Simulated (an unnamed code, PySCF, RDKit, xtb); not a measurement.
**C5H8O2: ranking a sample of isomers**

Which of a sample of isomers of C5H8O2 is the most stable in the gas at 298.15 K, and what are its properties? The sample is small against all isomers, and the most stable one of this formula need not be in it.

The funnel: GFN2-xTB relaxations, single points with a density functional, relaxations at PBE0-D3(BJ)/def2-SVP, harmonic vibrations (at GFN2-xTB), and a last energy at a higher level. All values are calculated.

## 1. Candidates

Isomers were taken from a list of plausible structures; this is a sample, not all of them. That gives 3 candidates.

```
label                SMILES     spin
 c008   C=C[C@@H]1OC[C@H]1O  singlet
 c424  C=C[C@@H]1OC[C@@H]1O  singlet
 c797          C=CC1(O)COC1  singlet
```

Candidates are built by distance geometry, with a force field where one applies, in up to four conformers (letters a to d).

## 2. Search with GFN2-xTB

All 11 starts are relaxed the same way. One of them, c008c (taken from a list of positional isomers, embedded by distance geometry and MMFF94), in full:

start.xyz

```xyz
15
c008c
C      0.598280    -1.509060    -0.806918
C      0.421497    -0.149397    -0.659101
C     -0.820395     0.528753    -1.027569
C     -1.017833     1.387421    -2.943976
C     -0.631659     1.987868    -1.588986
O     -1.382851     0.098804    -2.310544
O     -1.524413     3.002219    -1.077695
H     -0.170305    -2.125162    -1.288484
H      1.520413    -1.966314    -0.525830
H      1.186384     0.414457    -0.154355
H     -1.527969     0.457511    -0.239929
H     -0.242255     1.222527    -3.637553
H     -1.842680     1.788420    -3.466997
H      0.437465     2.342461    -1.553723
H     -2.436067     2.598671    -1.111747
```

On the command line:

```console
$ xtb start.xyz --gfn 2 --opt
```

Standard output, cut to the lines that bear on the results:

```text
* xtb version 6.7.1
[...]
          :  # basis functions                  36          :
[...]
          :  # electrons                        40          :
[...]
          :  Hamiltonian                  GFN2-xTB          :
[...]
          :  net charge                          0          :
          :  unpaired electrons                  0          :
[...]
   *** convergence criteria satisfied after 11 iterations ***
[...]
   *** GEOMETRY OPTIMIZATION CONVERGED AFTER 24 ITERATIONS ***
[...]
   *** convergence criteria satisfied after 3 iterations ***
[...]
         ::                     SUMMARY                     ::
         :::::::::::::::::::::::::::::::::::::::::::::::::::::
         :: total energy             -22.852210434727 Eh    ::
         :: gradient norm              0.000886385429 Eh/a0 ::
         :: HOMO-LUMO gap              5.129284579698 eV    ::
         ::.................................................::
         :: SCC energy               -23.103333230582 Eh    ::
         :: -> isotropic ES            0.043027104657 Eh    ::
         :: -> anisotropic ES          0.002660722149 Eh    ::
         :: -> anisotropic XC          0.003901576213 Eh    ::
         :: -> dispersion             -0.009023909932 Eh    ::
         :: repulsion energy           0.251122795856 Eh    ::
         :: add. restraining           0.000000000000 Eh    ::
         :: total charge               0.000000000000 e     ::
         :::::::::::::::::::::::::::::::::::::::::::::::::::::
[...]
        20        2.0000           -0.4020651             -10.9407 (HOMO)
        21                         -0.2135674              -5.8115 (LUMO)
[...]
          | TOTAL ENERGY              -22.852210434727 Eh   |
          | GRADIENT NORM               0.000886385429 Eh/α |
          | HOMO-LUMO GAP               5.129284579698 eV   |
           -------------------------------------------------
[...]
```

Hardware: 2 threads of Intel Xeon 6975P-C (Granite Rapids), shared host.

## 3. The minima found

11 of the 11 relaxations converged. 11 distinct structures remain:

```
label  start          SMILES after     spin  energy (kcal/mol)
c008c  drawn   C=C[C@@H]1OC[C@H]1O  singlet                0.0
c008b  drawn   C=C[C@@H]1OC[C@H]1O  singlet                0.1
c424a  drawn  C=C[C@@H]1OC[C@@H]1O  singlet                0.7
c797a  drawn          C=CC1(O)COC1  singlet                1.5
c797b  drawn          C=CC1(O)COC1  singlet                1.6
c008a  drawn   C=C[C@@H]1OC[C@H]1O  singlet                1.8
c008d  drawn   C=C[C@@H]1OC[C@H]1O  singlet                1.9
c797d  drawn          C=CC1(O)COC1  singlet                2.0
c424b  drawn  C=C[C@@H]1OC[C@@H]1O  singlet                2.4
c797c  drawn          C=CC1(O)COC1  singlet                2.7
c424c  drawn  C=C[C@@H]1OC[C@@H]1O  singlet                2.8
```

## 4. Second filter: single points

A choice of the minima (the low ones first, few conformers of a pattern, up to a cap) and the lowest that fell apart get a single point at r2SCAN-D4/def2-SVP on the tight-binding geometry, and one at HF/STO-3G for comparison. Some singlets are also tried as triplets at the same geometry (label ending in t). Within 40 kcal/mol but not screened, among others: c008a, c008d, c797d, c797c, c424c. The first, c008c:

input.yaml

```yaml
crystal:
  periodic: [false, false, false]
  atoms:
    - {symbol: C, position_ang: [0.785644, -1.317541, -0.933869]}
    - {symbol: C, position_ang: [0.221796, -0.250859, -0.400678]}
    - {symbol: C, position_ang: [-0.908127, 0.495047, -1.026022]}
    - {symbol: C, position_ang: [-1.162941, 1.251468, -2.943822]}
    - {symbol: C, position_ang: [-0.554660, 1.861980, -1.670454]}
    - {symbol: O, position_ang: [-1.355828, -0.003983, -2.294614]}
    - {symbol: O, position_ang: [-1.122637, 3.014451, -1.145199]}
    - {symbol: H, position_ang: [0.423499, -1.720731, -1.865065]}
    - {symbol: H, position_ang: [1.607653, -1.825608, -0.460939]}
    - {symbol: H, position_ang: [0.562308, 0.175419, 0.533825]}
    - {symbol: H, position_ang: [-1.748315, 0.573344, -0.319544]}
    - {symbol: H, position_ang: [-0.503945, 1.173225, -3.810829]}
    - {symbol: H, position_ang: [-2.115704, 1.702570, -3.243775]}
    - {symbol: H, position_ang: [0.518343, 2.048768, -1.731633]}
    - {symbol: H, position_ang: [-2.079474, 2.901631, -1.080791]}
basis:
  gaussian:
    orbitals: def2-SVP
hamiltonian:
  xc: {name: r2SCAN}
  dispersion: d4
scf:
  lower_state_search: "off"
output: {orbitals: {seedname: orbitals}}
```

On the command line:

```console
$ dft run input.yaml --threads 2 --pin off --max-ram 5220MiB --events-out events.jsonl --progress --plain --runs-dir runs
```

Standard output, cut to the lines that bear on the results:

```text
Warning: RAYON_NUM_THREADS=2 ignored (pool sized by the plan → 2); use --threads N
Functional definition: r2SCAN
  name "r2SCAN"
[...]
1540 factors; their error is unknown
[...]
mean field -9395.07591469 eV, -345.2626716536 hartree, gradient 2.2e-6 eV, S^2 0.000000; 0 other end points of the search recorded, 0 dependent functions left out
reference -9395.07592531 eV, -345.2626720441 hartree; 27, 27 occupied and 111, 111 virtual orbitals, 1540 factors
Total energy: -9395.16050614 eV, -345.2657803323 hartree
Checks for a lower state left out: stability, starts, cluster_reference, orbital_swaps, neighbouring_geometries, increment
```

Wall time 1.8 s (2 threads of Intel Xeon 6975P-C (Granite Rapids), shared host); peak memory 0.18 GiB.

Relative energies in kcal/mol, each column from its lowest structure that stays in one piece:

```
 label                SMILES     spin  GFN2-xTB  HF/STO-3G  r2SCAN-D4/def2-SVP
 c008c   C=C[C@@H]1OC[C@H]1O  singlet       0.0        0.0                 0.0
 c797b          C=CC1(O)COC1  singlet       1.6        1.4                 0.8
 c424a  C=C[C@@H]1OC[C@@H]1O  singlet       0.7        1.6                 1.3
 c424b  C=C[C@@H]1OC[C@@H]1O  singlet       2.4        1.6                 1.5
 c008b   C=C[C@@H]1OC[C@H]1O  singlet       0.1        0.2                 1.5
 c797a          C=CC1(O)COC1  singlet       1.5        0.9                 1.6
c008ct   C=C[C@@H]1OC[C@H]1O  triplet         –          –                97.9
c797bt          C=CC1(O)COC1  triplet         –          –                99.2
```

## 5. Refinement at PBE0-D3(BJ)/def2-SVP

3 candidates are relaxed at PBE0-D3(BJ)/def2-SVP (chosen among the lowest in one piece). The first, c008c:

Changes to input.yaml since step 4:

```diff
@@ -19,9 +19,5 @@
 basis:
-  gaussian:
-    orbitals: def2-SVP
-hamiltonian:
-  xc: {name: r2SCAN}
-  dispersion: d4
-scf:
-  lower_state_search: "off"
-output: {orbitals: {seedname: orbitals}}
+  gaussian: {orbitals: def2-SVP}
+hamiltonian: {xc: {name: PBE0}, dispersion: d3bj}
+relax: {f_tol: 0.006}
+scf: {lower_state_search: "off"}
```

On the command line:

```console
$ dft run input.yaml --threads 2 --pin off --max-ram 5220MiB --events-out events.jsonl --progress --plain --runs-dir runs
```

Standard output:

```text
Warning: RAYON_NUM_THREADS=2 ignored (pool sized by the plan → 2); use --threads N
The last accepted step is kept in runs//last_step.txt (removed where the run ends without a failure and the disk answers)
Functional definition: PBE0
  name "PBE0"
  parameter a = 0.25
  parameter kappa = 0.804
  parameter beta = 0.06672455060314922
  exchange = (1 - a)*pbe_x(kappa = kappa, mu = beta*pi^2/3) + a*exact_x
  correlation = pbe_c(beta = beta)
these checks for a lower state are left out or cut short: stability, starts, cluster_reference, orbital_swaps, neighbouring_geometries, increment
1562 factors; integrals over basis functions are off by at most 2.9e-4 eV
mean field evaluation 1: about -9383.1326 eV, gradient 5.5e1 eV
mean field evaluation 2: about -9382.6824 eV, gradient 5.9e1 eV
mean field evaluation 4: about -9389.8348 eV, gradient 2.9e0 eV
mean field evaluation 8: about -9389.9049 eV, gradient 3.0e-1 eV
mean field evaluation 16: about -9389.9051 eV, gradient 1.5e-5 eV
mean field -9389.90514378 eV, -345.0726493275 hartree, gradient 4.9e-6 eV, S^2 0.000000; 0 other end points of the search recorded, 0 dependent functions left out
the calculation of the forces begins
reference -9389.90517038 eV, -345.0726503051 hartree; 27, 27 occupied and 111, 111 virtual orbitals, 1562 factors
relax step   1: F+E_penalty+E_count = -9390.18535410 eV  Δ(F+E_penalty+E_count) = +0.000e0 eV  max|allowed force component| = 7.182e-1 eV/Å  Δτ_max = 0.0000 Å  (16 SCF iters, accepted)
these checks for a lower state are left out or cut short: stability, starts, cluster_reference, orbital_swaps, neighbouring_geometries, increment
1562 factors; integrals over basis functions are off by at most 3.0e-4 eV
mean field -9389.94346732 eV, -345.0740576916 hartree, gradient 1.9e-6 eV, S^2 0.000000; 0 other end points of the search recorded, 0 dependent functions left out
the calculation of the forces begins
reference -9389.94349393 eV, -345.0740586697 hartree; 27, 27 occupied and 111, 111 virtual orbitals, 1562 factors
relax step   2: F+E_penalty+E_count = -9390.22325017 eV  Δ(F+E_penalty+E_count) = -3.790e-2 eV  max|allowed force component| = 2.198e-1 eV/Å  Δτ_max = 0.0286 Å  (21 SCF iters, accepted)
these checks for a lower state are left out or cut short: stability, starts, cluster_reference, orbital_swaps, neighbouring_geometries, increment
1562 factors; integrals over basis functions are off by at most 3.0e-4 eV
mean field evaluation 32: about -9389.9465 eV, gradient 2.0e-6 eV
mean field -9389.94653103 eV, -345.0741702810 hartree, gradient 2.0e-6 eV, S^2 0.000000; 0 other end points of the search recorded, 0 dependent functions left out
the calculation of the forces begins
reference -9389.94655762 eV, -345.0741712582 hartree; 27, 27 occupied and 111, 111 virtual orbitals, 1562 factors
relax step   3: F+E_penalty+E_count = -9390.22629049 eV  Δ(F+E_penalty+E_count) = -3.040e-3 eV  max|allowed force component| = 1.237e-1 eV/Å  Δτ_max = 0.0443 Å  (21 SCF iters, accepted)
[... from here on, the SCF cycles and remarks between the steps are left out ...]
relax step   4: F+E_penalty+E_count = -9390.22710023 eV  Δ(F+E_penalty+E_count) = -8.097e-4 eV  max|allowed force component| = 9.592e-2 eV/Å  Δτ_max = 0.0957 Å  (20 SCF iters, accepted)
relax step   5: F+E_penalty+E_count = -9390.22949383 eV  Δ(F+E_penalty+E_count) = -2.394e-3 eV  max|allowed force component| = 4.795e-2 eV/Å  Δτ_max = 0.0470 Å  (21 SCF iters, accepted)
relax step   6: F+E_penalty+E_count = -9390.22992982 eV  Δ(F+E_penalty+E_count) = -4.360e-4 eV  max|allowed force component| = 3.131e-2 eV/Å  Δτ_max = 0.0113 Å  (14 SCF iters, accepted)
relax step   7: F+E_penalty+E_count = -9390.23098263 eV  Δ(F+E_penalty+E_count) = -1.053e-3 eV  max|allowed force component| = 3.692e-2 eV/Å  Δτ_max = 0.0392 Å  (20 SCF iters, accepted)
relax step   8: F+E_penalty+E_count = -9390.23182773 eV  Δ(F+E_penalty+E_count) = -8.451e-4 eV  max|allowed force component| = 7.170e-2 eV/Å  Δτ_max = 0.0920 Å  (19 SCF iters, accepted)
relax step   9: F+E_penalty+E_count = -9390.23223418 eV  Δ(F+E_penalty+E_count) = -4.064e-4 eV  max|allowed force component| = 2.809e-2 eV/Å  Δτ_max = 0.0235 Å  (21 SCF iters, accepted)
relax step  10: F+E_penalty+E_count = -9390.23235477 eV  Δ(F+E_penalty+E_count) = -1.206e-4 eV  max|allowed force component| = 1.376e-2 eV/Å  Δτ_max = 0.0116 Å  (22 SCF iters, accepted)
these checks for a lower state are left out or cut short: stability, starts, cluster_reference, orbital_swaps, neighbouring_geometries, increment
1562 factors; integrals over basis functions are off by at most 3.0e-4 eV
mean field -9389.95345097 eV, -345.0744245841 hartree, gradient 1.3e-6 eV, S^2 0.000000; 0 other end points of the search recorded, 0 dependent functions left out
the calculation of the forces begins
reference -9389.95347774 eV, -345.0744255679 hartree; 27, 27 occupied and 111, 111 virtual orbitals, 1562 factors
relax step  11: F+E_penalty+E_count = -9390.23238941 eV  Δ(F+E_penalty+E_count) = -3.464e-5 eV  max|allowed force component| = 5.067e-3 eV/Å  Δτ_max = 0.0105 Å  (14 SCF iters, accepted)
Total energy: -9390.23241618 eV, -345.0846763664 hartree
Atom 0 at     0.817213    -1.308013    -0.910915 Å, force     0.002551    -0.001671    -0.000763 eV/Å
Atom 1 at     0.184770    -0.267726    -0.368819 Å, force    -0.001093     0.005067    -0.001310 eV/Å
Atom 2 at    -0.891699     0.493023    -1.057109 Å, force    -0.001528    -0.004163    -0.000117 eV/Å
Atom 3 at    -1.203178     1.250327    -2.943949 Å, force    -0.000472    -0.002905     0.001860 eV/Å
Atom 4 at    -0.548947     1.865228    -1.698713 Å, force     0.001319     0.001667     0.002384 eV/Å
Atom 5 at    -1.264221    -0.031536    -2.328937 Å, force     0.000606     0.004481     0.001258 eV/Å
Atom 6 at    -1.050175     3.030516    -1.150568 Å, force    -0.002596    -0.001334    -0.000035 eV/Å
Atom 7 at     0.537304    -1.663203    -1.906197 Å, force     0.000209     0.000861    -0.000705 eV/Å
Atom 8 at     1.613210    -1.833071    -0.377771 Å, force    -0.001903    -0.001651     0.001192 eV/Å
Atom 9 at     0.448246     0.093548     0.632474 Å, force     0.000916     0.000552    -0.001167 eV/Å
Atom 10 at    -1.772574     0.595407    -0.385912 Å, force    -0.001587    -0.000204    -0.001076 eV/Å
Atom 11 at    -0.625422     1.245146    -3.882966 Å, force    -0.000049    -0.000394    -0.000999 eV/Å
Atom 12 at    -2.208325     1.671259    -3.148253 Å, force    -0.000402    -0.000876     0.000010 eV/Å
Atom 13 at     0.536910     1.999689    -1.808478 Å, force     0.001478     0.000450    -0.000284 eV/Å
Atom 14 at    -2.005499     2.938586    -1.057296 Å, force     0.002551     0.000121    -0.000248 eV/Å
Dipole moment:    -0.114603     0.143021     0.032771 e Å
Checks for a lower state left out: stability, starts, cluster_reference, orbital_swaps, neighbouring_geometries, increment
```

It took 25 s on 2 threads of Intel Xeon 6975P-C (Granite Rapids), shared host; peak memory 0.35 GiB.

Energy change by step (eV): 0.0000, -0.0379, -0.0409, -0.0417, -0.0441, -0.0446, -0.0456, -0.0465, -0.0469, -0.0470, -0.0470.

After the run. Bond lengths: C1–C2 1.333 Å, C2–C3 1.487 Å, C3–C5 1.553 Å, C4–C5 1.535 Å, C3–O6 1.425 Å, C4–O6 1.423 Å, C5–O7 1.382 Å, C1–H8 1.093 Å, C1–H9 1.092 Å, C2–H10 1.097 Å, C3–H11 1.112 Å, C4–H12 1.103 Å, C4–H13 1.109 Å, C5–H14 1.100 Å, O7–H15 0.964 Å. Some angles: C1–C2–C3 123.7°, C2–C3–C5 118.9°, C2–C3–O6 114.5°, C5–C3–O6 90.8°, C3–C5–C4 83.5°, C3–C5–O7 120.1°, C4–C5–O7 120.3°, C5–C4–O6 91.6°, C3–O6–C4 92.5°, C1–C2–H10 121.0°.

(Part 1 of 3 ends here.)
